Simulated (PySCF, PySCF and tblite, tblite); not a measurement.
# C₆H₁₀O₂: conformers and averaged spectra, part 2 of 4

PySCF and tblite. Atoms count from 0.

## 9. DFT optimisation, start 5: PBE0-D3(BJ)/def2-SVP

The job: settings as JSON, then the geometry in Å.

```
{"job": {"kind": "geom", "xc": "PBE0", "basis": "def2-SVP", "d3": "d3bj", "grid": 1, "maxiter": 40}, "charge": 0, "multiplicity": 1}
C      2.757454     0.197138    -0.381136
C      1.939646    -0.293477     0.528521
C      0.569884    -0.847040     0.215344
O      0.073872    -0.444558    -1.037182
C     -0.635353     0.775632    -0.951721
C     -1.930656     0.574102    -0.147505
C     -1.638924    -0.512218     0.901626
O     -0.278608    -0.478811     1.276756
H      2.478729     0.222565    -1.421684
H      3.729276     0.581705    -0.124191
H      2.185054    -0.329064     1.579162
H      0.629665    -1.953809     0.148783
H     -0.005384     1.534826    -0.469231
H     -0.838503     1.077545    -1.979686
H     -2.214412     1.510936     0.330662
H     -2.743686     0.248152    -0.795287
H     -2.204934    -0.352875     1.820013
H     -1.881878    -1.504432     0.495099
```

The log of the run:

```text
step      E/eV     max force
  0    -10458.58619   0.9973
  1    -10458.62882   0.3298
  2    -10458.63049   0.2375
  3    -10458.63190   0.1656
  4    -10458.63354   0.0613
  5    -10458.63378   0.0410
  6    -10458.63368   0.0590
  7    -10458.63392   0.0017
```

Run time: 90 s. Hardware: 1 thread of Intel Xeon Platinum 8488C, shared host; peak memory 0.66 GiB.

Relaxing gained 0.048 eV and moved the atoms by 0.07 Å on average (rms).

## 10. Shieldings, conformer 1: PBE0/pcSseg-1

The job: settings as JSON, then the geometry in Å.

```
{"job": {"xc": "PBE0", "basis": "pcSseg-1", "kind": "nmr", "pop": true}, "charge": 0, "multiplicity": 1}
C      2.956235     0.396400     0.388109
C      2.101268     0.053728    -0.571160
C      0.666610    -0.291924    -0.333270
O     -0.112185     0.387243    -1.276561
C     -1.476460     0.064371    -1.154104
C     -1.965904     0.359001     0.255318
C     -1.035553    -0.325683     1.244157
O      0.302101     0.018205     0.973875
H      2.628418     0.456847     1.428567
H      3.999053     0.629687     0.160319
H      2.406768    -0.006447    -1.620345
H      0.514580    -1.390453    -0.489496
H     -2.016215     0.654180    -1.908676
H     -1.632224    -1.010238    -1.390364
H     -1.938381     1.446743     0.427386
H     -3.003869     0.015830     0.391068
H     -1.241455    -0.023536     2.280922
H     -1.161547    -1.427637     1.182597
```

The log of the run:

```text
coarse grid: 14888 points
cycle   1  E = -384.3998083951  dE =  1.198e+00  |g| = 7.547e-01  |ddm| = 3.709e+00
cycle   2  E = -384.3129312071  dE =  8.688e-02  |g| = 1.040e+00  |ddm| = 1.442e+00
cycle   3  E = -384.5055202672  dE = -1.926e-01  |g| = 9.066e-02  |ddm| = 9.252e-01
cycle   4  E = -384.5069175003  dE = -1.397e-03  |g| = 3.416e-02  |ddm| = 8.606e-02
cycle   5  E = -384.5071841167  dE = -2.666e-04  |g| = 7.915e-03  |ddm| = 3.119e-02
cycle   6  E = -384.5071942439  dE = -1.013e-05  |g| = 4.018e-03  |ddm| = 7.970e-03
cycle   7  E = -384.5071981512  dE = -3.907e-06  |g| = 5.518e-04  |ddm| = 3.445e-03
final grid: 143384 points
cycle   8  E = -384.5783709169  dE = -4.421e-05  |g| = 1.441e-02  |ddm| = 3.937e-02
cycle   9  E = -384.5783349128  dE =  3.600e-05  |g| = 2.044e-02  |ddm| = 2.138e-02
cycle  10  E = -384.5784090514  dE = -7.414e-05  |g| = 1.273e-03  |ddm| = 1.345e-02
cycle  11  E = -384.5784094319  dE = -3.806e-07  |g| = 2.040e-04  |ddm| = 1.462e-03
cycle  12  E = -384.5784094389  dE = -6.954e-09  |g| = 1.074e-04  |ddm| = 2.741e-04
cycle  13  E = -384.5784094412  dE = -2.272e-09  |g| = 4.006e-05  |ddm| = 1.111e-04
cycle  14  E = -384.5784094415  dE = -3.689e-10  |g| = 6.089e-06  |ddm| = 3.528e-05
converged SCF energy = -384.5784094415

GIAO shielding tensors (ppm)
atom      isotropic    diamagn.    paramagn.     s11        s22        s33       span
  0 C       60.282     253.505    -193.223    -57.203     64.178    173.871    231.074
  1 C       40.911     255.507    -214.596    -78.066     59.434    141.366    219.432
  2 C       84.714     244.786    -160.072     70.636     84.798     98.707     28.072
  3 O      246.004     399.804    -153.801    175.147    259.224    303.640    128.493
  4 C      116.440     243.847    -127.406     94.570    101.159    153.591     59.021
  5 C      156.397     250.072     -93.675    146.059    154.872    168.261     22.202
  6 C      116.862     243.595    -126.733     95.003    101.639    153.943     58.940
  7 O      256.988     400.612    -143.624    187.042    261.892    322.031    134.989
  8 H       25.448      31.505      -6.057     22.080     23.625     30.639      8.559
  9 H       25.797      26.861      -1.064     23.227     25.166     28.999      5.772
 10 H       25.370      29.798      -4.428     23.195     24.801     28.114      4.919
 11 H       26.639      31.679      -5.040     23.964     25.583     30.370      6.406
 12 H       27.268      28.600      -1.332     22.852     26.241     32.710      9.858
 13 H       27.717      29.869      -2.152     23.157     27.234     32.760      9.603
 14 H       29.286      30.224      -0.939     26.036     27.357     34.463      8.427
 15 H       30.499      28.960       1.538     27.085     27.253     37.158     10.073
 16 H       27.199      29.120      -1.920     22.704     26.326     32.568      9.864
 17 H       27.670      30.088      -2.418     23.304     26.971     32.737      9.433
```

It took 25 s on 1 thread of Intel Xeon Platinum 8488C, shared host; peak memory 1.1 GiB.

This run: HOMO -7.55 eV, LUMO 0.25 eV; dipole 2.06 D.

## 11. Single-point energy, conformer 1: PBE0/def2-TZVP

Changed since step 10:

```diff
@@ -1,2 +1,2 @@
-{"job": {"xc": "PBE0", "basis": "pcSseg-1", "kind": "nmr", "pop": true}, "charge": 0, "multiplicity": 1}
+{"job": {"xc": "PBE0", "basis": "def2-TZVP", "kind": "sp"}, "charge": 0, "multiplicity": 1}
 C      2.956235     0.396400     0.388109
```

The log of the run:

```text
coarse grid: 14888 points
cycle   1  E = -384.6647898010  dE =  1.185e+00  |g| = 7.802e-01  |ddm| = 3.065e+00
cycle   2  E = -384.5547118973  dE =  1.101e-01  |g| = 1.116e+00  |ddm| = 1.713e+00
cycle   3  E = -384.7766001250  dE = -2.219e-01  |g| = 1.003e-01  |ddm| = 1.177e+00
cycle   4  E = -384.7782774498  dE = -1.677e-03  |g| = 4.005e-02  |ddm| = 9.270e-02
cycle   5  E = -384.7786407463  dE = -3.633e-04  |g| = 7.349e-03  |ddm| = 3.266e-02
cycle   6  E = -384.7786512349  dE = -1.049e-05  |g| = 1.908e-03  |ddm| = 6.975e-03
cycle   7  E = -384.7786518682  dE = -6.333e-07  |g| = 9.116e-04  |ddm| = 2.013e-03
final grid: 143384 points
cycle   8  E = -384.7666283230  dE = -1.085e-04  |g| = 1.440e-02  |ddm| = 1.158e-01
cycle   9  E = -384.7665918478  dE =  3.648e-05  |g| = 2.046e-02  |ddm| = 2.126e-02
cycle  10  E = -384.7666653586  dE = -7.351e-05  |g| = 1.558e-03  |ddm| = 1.246e-02
cycle  11  E = -384.7666658776  dE = -5.190e-07  |g| = 3.789e-04  |ddm| = 2.049e-03
cycle  12  E = -384.7666659050  dE = -2.746e-08  |g| = 1.762e-04  |ddm| = 5.852e-04
cycle  13  E = -384.7666659113  dE = -6.270e-09  |g| = 5.300e-05  |ddm| = 1.651e-04
cycle  14  E = -384.7666659119  dE = -6.262e-10  |g| = 8.985e-06  |ddm| = 5.404e-05
converged SCF energy = -384.7666659119
```

Wall time 27 s (1 thread of Intel Xeon Platinum 8488C, shared host); peak memory 1.1 GiB.

Key values: HOMO -7.55 eV, LUMO 0.16 eV; dipole 1.92 D.

## 12. Shieldings, conformer 2: PBE0/pcSseg-1

The job: settings as JSON, then the geometry in Å.

```
{"job": {"xc": "PBE0", "basis": "pcSseg-1", "kind": "nmr", "pop": false}, "charge": 0, "multiplicity": 1}
C      3.156899    -0.107112     0.260692
C      2.059165     0.458906    -0.232937
C      0.674903    -0.023571     0.051439
O      0.074586    -0.379430    -1.160079
C     -1.243990    -0.840385    -0.983391
C     -2.081032     0.210299    -0.271413
C     -1.350101     0.630518     0.993707
O     -0.025899     1.002112     0.692814
H      3.101821    -0.981360     0.917567
H      4.153046     0.278784     0.029250
H      2.109646     1.333435    -0.889901
H      0.698012    -0.917316     0.719493
H     -1.638595    -1.075006    -1.982502
H     -1.238912    -1.782197    -0.394392
H     -2.198146     1.086172    -0.928731
H     -3.084412    -0.179220    -0.035958
H     -1.825181     1.496580     1.476700
H     -1.350568    -0.204895     1.725987
```

The log of the run:

```text
coarse grid: 14888 points
cycle   1  E = -384.4000808325  dE =  1.184e+00  |g| = 7.519e-01  |ddm| = 3.710e+00
cycle   2  E = -384.3180081282  dE =  8.207e-02  |g| = 1.027e+00  |ddm| = 1.373e+00
cycle   3  E = -384.5044918664  dE = -1.865e-01  |g| = 9.513e-02  |ddm| = 8.738e-01
cycle   4  E = -384.5060048526  dE = -1.513e-03  |g| = 3.838e-02  |ddm| = 9.206e-02
cycle   5  E = -384.5063240994  dE = -3.192e-04  |g| = 1.324e-02  |ddm| = 3.768e-02
cycle   6  E = -384.5063622022  dE = -3.810e-05  |g| = 4.819e-03  |ddm| = 1.301e-02
cycle   7  E = -384.5063678406  dE = -5.638e-06  |g| = 4.754e-04  |ddm| = 3.708e-03
final grid: 143384 points
cycle   8  E = -384.5775108100  dE = -3.558e-05  |g| = 1.428e-02  |ddm| = 3.387e-02
cycle   9  E = -384.5774756003  dE =  3.521e-05  |g| = 2.023e-02  |ddm| = 2.080e-02
cycle  10  E = -384.5775484422  dE = -7.284e-05  |g| = 1.237e-03  |ddm| = 1.282e-02
cycle  11  E = -384.5775488018  dE = -3.597e-07  |g| = 2.061e-04  |ddm| = 1.411e-03
cycle  12  E = -384.5775488082  dE = -6.388e-09  |g| = 1.219e-04  |ddm| = 2.692e-04
cycle  13  E = -384.5775488117  dE = -3.454e-09  |g| = 3.628e-05  |ddm| = 1.086e-04
cycle  14  E = -384.5775488120  dE = -3.162e-10  |g| = 6.310e-06  |ddm| = 3.331e-05
converged SCF energy = -384.5775488120

GIAO shielding tensors (ppm)
atom      isotropic    diamagn.    paramagn.     s11        s22        s33       span
  0 C       58.562     254.053    -195.492    -56.221     71.591    160.316    216.537
  1 C       38.663     253.065    -214.402    -83.042     51.732    147.300    230.342
  2 C       79.429     244.834    -165.405     69.875     82.113     86.299     16.424
  3 O      244.581     399.646    -155.066    175.242    250.298    308.202    132.960
  4 C      116.905     243.877    -126.972     94.583    102.482    153.651     59.069
  5 C      156.345     250.038     -93.693    145.868    154.532    168.636     22.768
  6 C      116.866     243.910    -127.043     94.503    102.466    153.631     59.128
  7 O      244.369     399.672    -155.303    175.036    250.078    307.994    132.958
  8 H       25.784      30.846      -5.062     22.174     24.955     30.223      8.048
  9 H       25.847      27.057      -1.210     23.296     24.878     29.367      6.071
 10 H       25.213      30.161      -4.948     23.250     23.822     28.569      5.319
 11 H       26.944      33.307      -6.363     23.874     25.875     31.082      7.208
 12 H       27.266      28.686      -1.420     23.050     26.124     32.623      9.574
 13 H       27.735      30.177      -2.441     23.448     27.060     32.698      9.250
 14 H       29.312      29.871      -0.559     26.193     27.200     34.544      8.351
 15 H       30.515      28.824       1.690     27.091     27.321     37.132     10.041
 16 H       27.265      28.699      -1.434     23.051     26.121     32.623      9.571
 17 H       27.737      30.192      -2.455     23.453     27.064     32.693      9.240
```

Run time: 22 s. Hardware: 1 thread of Intel Xeon Platinum 8488C, shared host; peak memory 1.1 GiB.

Key values: HOMO -7.59 eV, LUMO 0.11 eV; dipole 1.92 D.

## 13. Single-point energy, conformer 2: PBE0/def2-TZVP

Changed since step 12:

```diff
@@ -1,2 +1,2 @@
-{"job": {"xc": "PBE0", "basis": "pcSseg-1", "kind": "nmr", "pop": false}, "charge": 0, "multiplicity": 1}
+{"job": {"xc": "PBE0", "basis": "def2-TZVP", "kind": "sp"}, "charge": 0, "multiplicity": 1}
 C      3.156899    -0.107112     0.260692
```

The log of the run:

```text
coarse grid: 14888 points
cycle   1  E = -384.6661975795  dE =  1.170e+00  |g| = 7.757e-01  |ddm| = 3.075e+00
cycle   2  E = -384.5621124350  dE =  1.041e-01  |g| = 1.101e+00  |ddm| = 1.667e+00
cycle   3  E = -384.7759998733  dE = -2.139e-01  |g| = 1.077e-01  |ddm| = 1.140e+00
cycle   4  E = -384.7778945787  dE = -1.895e-03  |g| = 4.704e-02  |ddm| = 9.910e-02
cycle   5  E = -384.7783663231  dE = -4.717e-04  |g| = 1.613e-02  |ddm| = 4.074e-02
cycle   6  E = -384.7784248340  dE = -5.851e-05  |g| = 4.932e-03  |ddm| = 1.333e-02
cycle   7  E = -384.7784305398  dE = -5.706e-06  |g| = 5.856e-04  |ddm| = 3.626e-03
final grid: 143384 points
cycle   8  E = -384.7663498348  dE = -9.242e-05  |g| = 1.399e-02  |ddm| = 1.028e-01
cycle   9  E = -384.7663159509  dE =  3.388e-05  |g| = 1.979e-02  |ddm| = 1.960e-02
cycle  10  E = -384.7663848567  dE = -6.891e-05  |g| = 1.436e-03  |ddm| = 1.134e-02
cycle  11  E = -384.7663852953  dE = -4.385e-07  |g| = 3.367e-04  |ddm| = 1.956e-03
cycle  12  E = -384.7663853178  dE = -2.252e-08  |g| = 1.545e-04  |ddm| = 5.244e-04
cycle  13  E = -384.7663853231  dE = -5.300e-09  |g| = 5.060e-05  |ddm| = 1.379e-04
cycle  14  E = -384.7663853237  dE = -6.110e-10  |g| = 9.110e-06  |ddm| = 4.581e-05
converged SCF energy = -384.7663853237
```

Wall time 26 s (1 thread of Intel Xeon Platinum 8488C, shared host); peak memory 1.1 GiB.

This run: HOMO -7.59 eV, LUMO 0.04 eV; dipole 1.76 D.

## 14. Shieldings, conformer 3: PBE0/pcSseg-1

The job: settings as JSON, then the geometry in Å.

```
{"job": {"xc": "PBE0", "basis": "pcSseg-1", "kind": "nmr", "pop": false}, "charge": 0, "multiplicity": 1}
C     -2.043760    -0.062376    -1.465711
C     -1.766308    -0.053342    -0.163091
C     -0.757596     0.867788     0.490191
O      0.207483     1.345778    -0.400068
C      1.175874     0.388281    -0.777933
C      1.813782    -0.240645     0.448441
C      0.703595    -0.755377     1.347231
O     -0.199539     0.287577     1.635073
H     -1.498740     0.588828    -2.156096
H     -2.823837    -0.707012    -1.879829
H     -2.324768    -0.688434     0.534647
H     -1.285785     1.764030     0.856197
H      0.719490    -0.400331    -1.406443
H      1.911858     0.924294    -1.394495
H      2.496583    -1.054407     0.156121
H      2.397090     0.518613     0.994204
H      0.179739    -1.601854     0.856644
H      1.086078    -1.115096     2.313260
```

The log of the run:

```text
coarse grid: 14888 points
cycle   1  E = -384.3999467719  dE =  1.167e+00  |g| = 7.482e-01  |ddm| = 3.717e+00
cycle   2  E = -384.3253451075  dE =  7.460e-02  |g| = 1.006e+00  |ddm| = 1.427e+00
cycle   3  E = -384.5027277626  dE = -1.774e-01  |g| = 9.858e-02  |ddm| = 9.097e-01
cycle   4  E = -384.5044238430  dE = -1.696e-03  |g| = 3.795e-02  |ddm| = 9.609e-02
cycle   5  E = -384.5047423184  dE = -3.185e-04  |g| = 1.168e-02  |ddm| = 3.630e-02
cycle   6  E = -384.5047678949  dE = -2.558e-05  |g| = 5.181e-03  |ddm| = 1.242e-02
cycle   7  E = -384.5047745701  dE = -6.675e-06  |g| = 4.705e-04  |ddm| = 4.412e-03
final grid: 143384 points
cycle   8  E = -384.5753089954  dE = -3.476e-05  |g| = 1.421e-02  |ddm| = 3.038e-02
cycle   9  E = -384.5752719514  dE =  3.704e-05  |g| = 2.033e-02  |ddm| = 2.310e-02
cycle  10  E = -384.5753469066  dE = -7.496e-05  |g| = 1.215e-03  |ddm| = 1.436e-02
cycle  11  E = -384.5753472391  dE = -3.325e-07  |g| = 2.107e-04  |ddm| = 1.333e-03
cycle  12  E = -384.5753472468  dE = -7.710e-09  |g| = 9.547e-05  |ddm| = 2.346e-04
cycle  13  E = -384.5753472488  dE = -1.954e-09  |g| = 4.007e-05  |ddm| = 1.062e-04
cycle  14  E = -384.5753472491  dE = -3.886e-10  |g| = 6.894e-06  |ddm| = 3.831e-05
converged SCF energy = -384.5753472491

GIAO shielding tensors (ppm)
atom      isotropic    diamagn.    paramagn.     s11        s22        s33       span
  0 C       55.761     254.257    -198.496    -67.655     65.303    169.634    237.288
  1 C       38.420     258.442    -220.022    -78.995     57.727    136.528    215.523
  2 C       87.392     243.214    -155.822     69.184     91.187    101.804     32.620
  3 O      276.914     398.484    -121.570    225.941    291.401    313.400     87.459
  4 C      124.828     245.560    -120.732    106.476    111.456    156.551     50.075
  5 C      155.452     249.769     -94.317    146.077    154.552    165.726     19.648
  6 C      123.136     245.789    -122.653    104.673    109.845    154.889     50.215
  7 O      258.362     398.343    -139.981    176.795    283.476    314.817    138.022
  8 H       25.398      31.012      -5.614     21.468     24.331     30.394      8.926
  9 H       25.455      28.088      -2.633     22.287     25.043     29.034      6.746
 10 H       25.385      31.154      -5.769     22.840     25.207     28.108      5.268
 11 H       25.860      29.054      -3.194     23.115     24.104     30.362      7.248
 12 H       27.287      31.603      -4.316     22.881     27.857     31.122      8.241
 13 H       27.722      29.435      -1.713     23.276     26.464     33.427     10.151
 14 H       30.455      29.607       0.848     27.054     27.353     36.959      9.906
 15 H       29.177      29.515      -0.338     25.688     27.342     34.501      8.813
 16 H       27.521      30.904      -3.382     23.961     26.969     31.633      7.672
 17 H       27.625      28.919      -1.294     23.261     26.313     33.299     10.038
```

Wall time 25 s (1 thread of Intel Xeon Platinum 8488C, shared host); peak memory 1.1 GiB.

Key values: HOMO -7.52 eV, LUMO -0.08 eV; dipole 1.99 D.

## 15. Single-point energy, conformer 3: PBE0/def2-TZVP

Changed since step 14:

```diff
@@ -1,2 +1,2 @@
-{"job": {"xc": "PBE0", "basis": "pcSseg-1", "kind": "nmr", "pop": false}, "charge": 0, "multiplicity": 1}
+{"job": {"xc": "PBE0", "basis": "def2-TZVP", "kind": "sp"}, "charge": 0, "multiplicity": 1}
 C     -2.043760    -0.062376    -1.465711
```

The log of the run:

```text
coarse grid: 14888 points
cycle   1  E = -384.6634705778  dE =  1.154e+00  |g| = 7.751e-01  |ddm| = 3.094e+00
cycle   2  E = -384.5705553862  dE =  9.292e-02  |g| = 1.076e+00  |ddm| = 1.660e+00
cycle   3  E = -384.7725990016  dE = -2.020e-01  |g| = 1.064e-01  |ddm| = 1.126e+00
cycle   4  E = -384.7745170298  dE = -1.918e-03  |g| = 4.227e-02  |ddm| = 9.783e-02
cycle   5  E = -384.7749123309  dE = -3.953e-04  |g| = 1.127e-02  |ddm| = 3.503e-02
cycle   6  E = -384.7749341516  dE = -2.182e-05  |g| = 5.121e-03  |ddm| = 1.180e-02
cycle   7  E = -384.7749405521  dE = -6.401e-06  |g| = 6.025e-04  |ddm| = 3.915e-03
final grid: 143384 points
cycle   8  E = -384.7621845066  dE = -9.129e-05  |g| = 1.375e-02  |ddm| = 1.084e-01
cycle   9  E = -384.7621501814  dE =  3.433e-05  |g| = 1.955e-02  |ddm| = 1.998e-02
cycle  10  E = -384.7622191785  dE = -6.900e-05  |g| = 1.379e-03  |ddm| = 1.164e-02
cycle  11  E = -384.7622195639  dE = -3.854e-07  |g| = 3.441e-04  |ddm| = 1.828e-03
cycle  12  E = -384.7622195893  dE = -2.533e-08  |g| = 9.309e-05  |ddm| = 4.522e-04
cycle  13  E = -384.7622195910  dE = -1.736e-09  |g| = 3.318e-05  |ddm| = 1.175e-04
cycle  14  E = -384.7622195913  dE = -2.440e-10  |g| = 1.170e-05  |ddm| = 3.156e-05
converged SCF energy = -384.7622195913
```

Run time: 28 s. Hardware: 1 thread of Intel Xeon Platinum 8488C, shared host; peak memory 1.1 GiB.

Key values: HOMO -7.49 eV, LUMO -0.14 eV; dipole 1.85 D.

## 16. Shieldings, conformer 4: PBE0/pcSseg-1

The job: settings as JSON, then the geometry in Å.

```
{"job": {"xc": "PBE0", "basis": "pcSseg-1", "kind": "nmr", "pop": false}, "charge": 0, "multiplicity": 1}
C      2.858281     0.535472    -0.747263
C      1.531833     0.417854    -0.744000
C      0.788133    -0.362766     0.310438
O      0.095521    -1.455257    -0.228558
C     -1.066032    -1.119485    -0.952311
C     -1.994262    -0.271158    -0.100113
C     -1.203644     0.906704     0.443036
O     -0.037951     0.454498     1.093189
H      3.471525     0.062353     0.027458
H      3.385704     1.105050    -1.517076
H      0.947877     0.903208    -1.532910
H      1.517854    -0.795689     1.010778
H     -0.810716    -0.583753    -1.888885
H     -1.534272    -2.070963    -1.242950
H     -2.862288     0.072199    -0.685409
H     -2.365535    -0.875818     0.742645
H     -0.954852     1.611310    -0.376082
H     -1.775932     1.472562     1.192282
```

The log of the run:

```text
coarse grid: 14888 points
cycle   1  E = -384.3946193329  dE =  1.168e+00  |g| = 7.524e-01  |ddm| = 3.741e+00
cycle   2  E = -384.3198019082  dE =  7.482e-02  |g| = 1.010e+00  |ddm| = 1.404e+00
cycle   3  E = -384.4986272445  dE = -1.788e-01  |g| = 1.015e-01  |ddm| = 8.786e-01
cycle   4  E = -384.5004872804  dE = -1.860e-03  |g| = 3.289e-02  |ddm| = 9.414e-02
cycle   5  E = -384.5007423444  dE = -2.551e-04  |g| = 6.402e-03  |ddm| = 3.146e-02
cycle   6  E = -384.5007503712  dE = -8.027e-06  |g| = 1.681e-03  |ddm| = 6.445e-03
final grid: 143384 points
cycle   7  E = -384.5721188137  dE = -4.125e-05  |g| = 1.428e-02  |ddm| = 3.796e-02
cycle   8  E = -384.5720786258  dE =  4.019e-05  |g| = 2.069e-02  |ddm| = 2.312e-02
cycle   9  E = -384.5721576519  dE = -7.903e-05  |g| = 1.323e-03  |ddm| = 1.430e-02
cycle  10  E = -384.5721580443  dE = -3.924e-07  |g| = 2.952e-04  |ddm| = 1.360e-03
cycle  11  E = -384.5721580597  dE = -1.546e-08  |g| = 1.550e-04  |ddm| = 2.999e-04
cycle  12  E = -384.5721580655  dE = -5.771e-09  |g| = 3.573e-05  |ddm| = 1.544e-04
cycle  13  E = -384.5721580658  dE = -2.790e-10  |g| = 8.108e-06  |ddm| = 4.016e-05
converged SCF energy = -384.5721580658

GIAO shielding tensors (ppm)
atom      isotropic    diamagn.    paramagn.     s11        s22        s33       span
  0 C       57.988     252.832    -194.844    -55.182     70.615    158.530    213.712
  1 C       47.069     259.013    -211.944    -86.044     49.274    177.977    264.021
  2 C       84.231     242.229    -157.999     74.563     86.364     91.765     17.202
  3 O      258.132     398.518    -140.386    182.756    275.613    316.027    133.271
  4 C      123.980     244.589    -120.609    105.588    110.641    155.711     50.124
  5 C      156.025     249.313     -93.287    146.213    154.361    167.503     21.290
  6 C      124.017     244.547    -120.530    105.680    110.684    155.688     50.007
  7 O      257.155     398.986    -141.831    181.004    274.341    316.120    135.116
  8 H       25.836      30.116      -4.280     22.237     25.197     30.073      7.835
  9 H       25.740      27.978      -2.238     23.004     24.758     29.456      6.452
 10 H       24.117      32.043      -7.925     20.456     22.274     29.622      9.166
 11 H       26.464      31.667      -5.203     24.309     24.432     30.651      6.343
 12 H       27.366      30.316      -2.950     23.626     26.458     32.013      8.386
 13 H       27.578      28.401      -0.823     23.292     26.332     33.110      9.818
 14 H       30.422      28.943       1.479     26.954     27.414     36.899      9.945
 15 H       29.166      29.406      -0.240     25.811     27.222     34.465      8.654
 16 H       27.377      30.679      -3.303     23.654     26.474     32.002      8.347
 17 H       27.590      28.890      -1.300     23.299     26.345     33.127      9.828
```

Wall time 24 s (1 thread of Intel Xeon Platinum 8488C, shared host); peak memory 1.3 GiB.

This run: HOMO -7.43 eV, LUMO 0.01 eV; dipole 2.03 D.

(Continued in part 3 of 4.)
